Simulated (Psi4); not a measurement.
# revPBE/6-31G(d) (spherical functions) run of AlBH2OF2 (SMILES O[B](F)[AlH][F])

What is the vertical singlet–triplet gap of AlBH2OF2 at revPBE/6-31G* (spherical functions)? Input form: a QCSchema input.

The calculation is run with Psi4 1.11.

## Step 1: The structure to begin with

The species is AlBH2OF2 (7 atoms), meant as a singlet with charge 0. As SMILES, `O[B](F)[AlH][F]`. Geometry: relaxed at PBE0-D4/def2-TZVP. This is one conformer, not always the lowest.

Bond lengths: O1–B2 1.351 Å, B2–F3 1.331 Å, B2–Al4 2.153 Å, Al4–F5 1.661 Å, O1–H6 0.961 Å, Al4–H7 1.580 Å. Angles: O1–B2–F3 115.5°, O1–B2–Al4 122.4°, F3–B2–Al4 122.1°, B2–Al4–F5 111.0°, B2–O1–H6 113.4°, B2–Al4–H7 132.2°, F5–Al4–H7 116.8°.

## Step 2: The energy at revPBE/6-31G(d) (spherical functions)

albf2h2o.json reads:

```json
{
  "schema_name": "qcschema_input",
  "schema_version": 1,
  "molecule": {
    "schema_name": "qcschema_molecule",
    "schema_version": 2,
    "symbols": ["O", "B", "F", "Al", "F", "H", "H"],
    "geometry": [0.87362039, -0.3146394, 3.34292551, 0.96716183, -1.27669897, 0.98095683, 2.21249135, -3.44837223, 0.74549696, -0.7776223, 0.5699414, -2.19605073, -2.1782873, 3.23728982, -1.31865089, -0.03760555, 1.25156561, 3.44875018, -0.94410717, -0.14777658, -5.08959937],
    "molecular_charge": 0,
    "molecular_multiplicity": 1,
    "fix_symmetry": "c1"
  },
  "driver": "energy",
  "model": {
    "method": "revpbe",
    "basis": "6-31G*"
  },
  "keywords": {
    "puream": true,
    "e_convergence": 1e-09,
    "d_convergence": 1e-08,
    "scf_type": "pk",
    "dft_radial_points": 99,
    "dft_spherical_points": 590,
    "scf_properties": ["MAYER_INDICES", "LOWDIN_CHARGES", "WIBERG_LOWDIN_INDICES"]
  }
}
```

Command:

```
$ psi4 --qcschema albf2h2o.json -n 1 --memory 2200MB
```

stdout, shortened:

```text
[...]
  Running in c1 symmetry.
[...]
  Nuclear repulsion =  190.104529944184577
[...]
  Multiplicity = 1
[...]
  Nalpha       = 23
  Nbeta        = 23
[...]
    Number of basis functions: 78
[...]
   @RKS iter   1:  -543.12886481913449   -4.67771e-01   1.00928e-02 ADIIS/DIIS
[...]
   @RKS iter  12:  -543.36207468897089   -2.38742e-12   7.11293e-09 DIIS
[...]
    Orbital Energies [Eh]
    ---------------------
    Doubly Occupied:
       1A    -55.404558     2A    -24.277861     3A    -24.241173
       4A    -18.810648     5A     -6.575541     6A     -3.946051
       7A     -2.549281     8A     -2.542222     9A     -2.538695
      10A     -1.096664    11A     -1.031475    12A     -0.955930
      13A     -0.527931    14A     -0.449112    15A     -0.406816
      16A     -0.387541    17A     -0.374785    18A     -0.349081
      19A     -0.333193    20A     -0.331476    21A     -0.307669
      22A     -0.307606    23A     -0.229016
[...]
  @RKS Final Energy:  -543.36207468897089
   => Energetics <=
    Nuclear Repulsion Energy =            190.1045299441845771
    One-Electron Energy =               -1132.9798098576563916
    Two-Electron Energy =                 452.4701669923576901
    DFT Exchange-Correlation Energy =     -52.9569617678567681
    Empirical Dispersion Energy =           0.0000000000000000
    VV10 Nonlocal Energy =                  0.0000000000000000
    Total Energy =                       -543.3620746889708926
[...]
 Multipole Moments:
 ------------------------------------------------------------------------------------
     Multipole            Electronic (a.u.)      Nuclear  (a.u.)        Total (a.u.)
 ------------------------------------------------------------------------------------
 L = 1.  Multiply by 2.5417464519 to convert [e a0] to [Debye]
 Dipole X            :          0.4507115           -0.5732381           -0.1225266
 Dipole Y            :         -0.7204445            0.9464908            0.2260463
 Dipole Z            :          0.0843955           -0.0166682            0.0677273
 Magnitude           :                                                    0.2658885
[...]
```

The result, in JSON:

```text
{
 "driver": "energy",
 "model": {
  "method": "revpbe",
  "basis": "6-31G*"
 },
 "success": true,
 "return_result": -543.3620746889709,
 "properties": {
  "calcinfo_nbasis": 78,
  "calcinfo_nmo": 78,
  "calcinfo_nalpha": 23,
  "calcinfo_nbeta": 23,
  "calcinfo_natom": 7,
  "nuclear_repulsion_energy": 190.10452994418458,
  "return_energy": -543.3620746889709,
  "scf_one_electron_energy": -1132.9798098576564,
  "scf_two_electron_energy": 452.4701669923577,
  "scf_xc_energy": -52.95696176785677,
  "scf_dipole_moment": [-0.1225266119453039, 0.22604627219863882, 0.06772727586007399],
  "scf_total_energy": -543.3620746889709,
  "scf_iterations": 12
 }
}
```

It took 9 s on 1 thread of Intel Xeon 6975P-C (Granite Rapids), shared host; peak memory 0.97 GiB.

## Step 3: The triplet, same level

albf2h2o.json reads:

```json
{
 "schema_name": "qcschema_input",
 "schema_version": 1,
 "molecule": {
  "schema_name": "qcschema_molecule",
  "schema_version": 2,
  "symbols": ["O", "B", "F", "Al", "F", "H", "H"],
  "geometry": [0.87362039, -0.3146394, 3.34292551, 0.96716183, -1.27669897, 0.98095683, 2.21249135, -3.44837223, 0.74549696, -0.7776223, 0.5699414, -2.19605073, -2.1782873, 3.23728982, -1.31865089, -0.03760555, 1.25156561, 3.44875018, -0.94410717, -0.14777658, -5.08959937],
  "molecular_charge": 0,
  "molecular_multiplicity": 3,
  "fix_symmetry": "c1"
 },
 "driver": "energy",
 "model": {
  "method": "revpbe",
  "basis": "6-31G*"
 },
 "keywords": {
  "reference": "uks",
  "puream": true,
  "e_convergence": 1e-09,
  "d_convergence": 1e-08,
  "scf_type": "pk",
  "dft_radial_points": 99,
  "dft_spherical_points": 590,
  "maxiter": 100,
  "scf_properties": ["QUADRUPOLE", "MAYER_INDICES", "DIPOLE"]
 }
}
```

Command:

```
$ psi4 --qcschema albf2h2o.json -n 1 --memory 2200MB
```

stdout, shortened:

```text
[...]
  Running in c1 symmetry.
[...]
  Nuclear repulsion =  190.104529944184577
[...]
  Multiplicity = 3
[...]
  Nalpha       = 24
  Nbeta        = 22
[...]
    Number of basis functions: 78
[...]
   @UKS iter   1:  -543.02298815126460   -3.61894e-01   9.69470e-03 DIIS/ADIIS
[...]
   @UKS iter  15:  -543.23962514124105   -2.50111e-12   1.76932e-09 DIIS
[...]
   @S^2 Observed:                2.002100931E+00
[...]
  @UKS Final Energy:  -543.23962514124105
   => Energetics <=
    Nuclear Repulsion Energy =            190.1045299441845771
    One-Electron Energy =               -1131.9921245413936504
    Two-Electron Energy =                 451.5379346947475483
    DFT Exchange-Correlation Energy =     -52.8899652387795527
    Empirical Dispersion Energy =           0.0000000000000000
    VV10 Nonlocal Energy =                  0.0000000000000000
    Total Energy =                       -543.2396251412410493
[...]
 Multipole Moments:
 ------------------------------------------------------------------------------------
     Multipole            Electronic (a.u.)      Nuclear  (a.u.)        Total (a.u.)
 ------------------------------------------------------------------------------------
 L = 1.  Multiply by 2.5417464519 to convert [e a0] to [Debye]
 Dipole X            :          0.6173502           -0.5732381            0.0441120
 Dipole Y            :         -0.9205729            0.9464908            0.0259180
 Dipole Z            :          0.3167132           -0.0166682            0.3000449
 Magnitude           :                                                    0.3043757
 L = 2.  Multiply by 1.3450342976 to convert [e a0^2] to [Debye ang]
 Quadrupole XX       :       -133.3397438          106.2805475          -27.0591963
 Quadrupole XY       :        147.7952895         -146.1331744            1.6621151
[...]
```

The result, in JSON:

```text
{
 "driver": "energy",
 "model": {
  "method": "revpbe",
  "basis": "6-31G*"
 },
 "success": true,
 "return_result": -543.239625141241,
 "properties": {
  "calcinfo_nbasis": 78,
  "calcinfo_nmo": 78,
  "calcinfo_nalpha": 24,
  "calcinfo_nbeta": 22,
  "calcinfo_natom": 7,
  "nuclear_repulsion_energy": 190.10452994418458,
  "return_energy": -543.239625141241,
  "scf_one_electron_energy": -1131.9921245413937,
  "scf_two_electron_energy": 451.53793469474755,
  "scf_xc_energy": -52.88996523877955,
  "scf_dipole_moment": [0.044112049920724816, 0.025917956244324802, 0.30004493827818424],
  "scf_total_energy": -543.239625141241,
  "scf_iterations": 15
 }
}
```

It took 16 s on 1 thread of Intel Xeon 6975P-C (Granite Rapids), shared host; peak memory 0.97 GiB.

## Step 4: Outcome

Level: revPBE/6-31G* (spherical functions).

| quantity | value |
| --- | --- |
| singlet: total energy | -543.36207 Eh |
| singlet: dipole moment | 0.68 D |
| singlet: HOMO energy | -6.23 eV |
| singlet: LUMO energy | -2.47 eV |
| singlet: HOMO–LUMO gap | 3.76 eV |
| triplet: total energy | -543.23963 Eh |
| triplet: dipole moment | 0.77 D |
| triplet: HOMO energy (highest over α and β) | -3.43 eV |
| triplet: ⟨S²⟩ | 2.002 |
| vertical energy of the triplet above the singlet | 3.332 eV |

What this shows: At this shape the triplet lies 3.33 eV (321 kJ/mol) above the singlet.
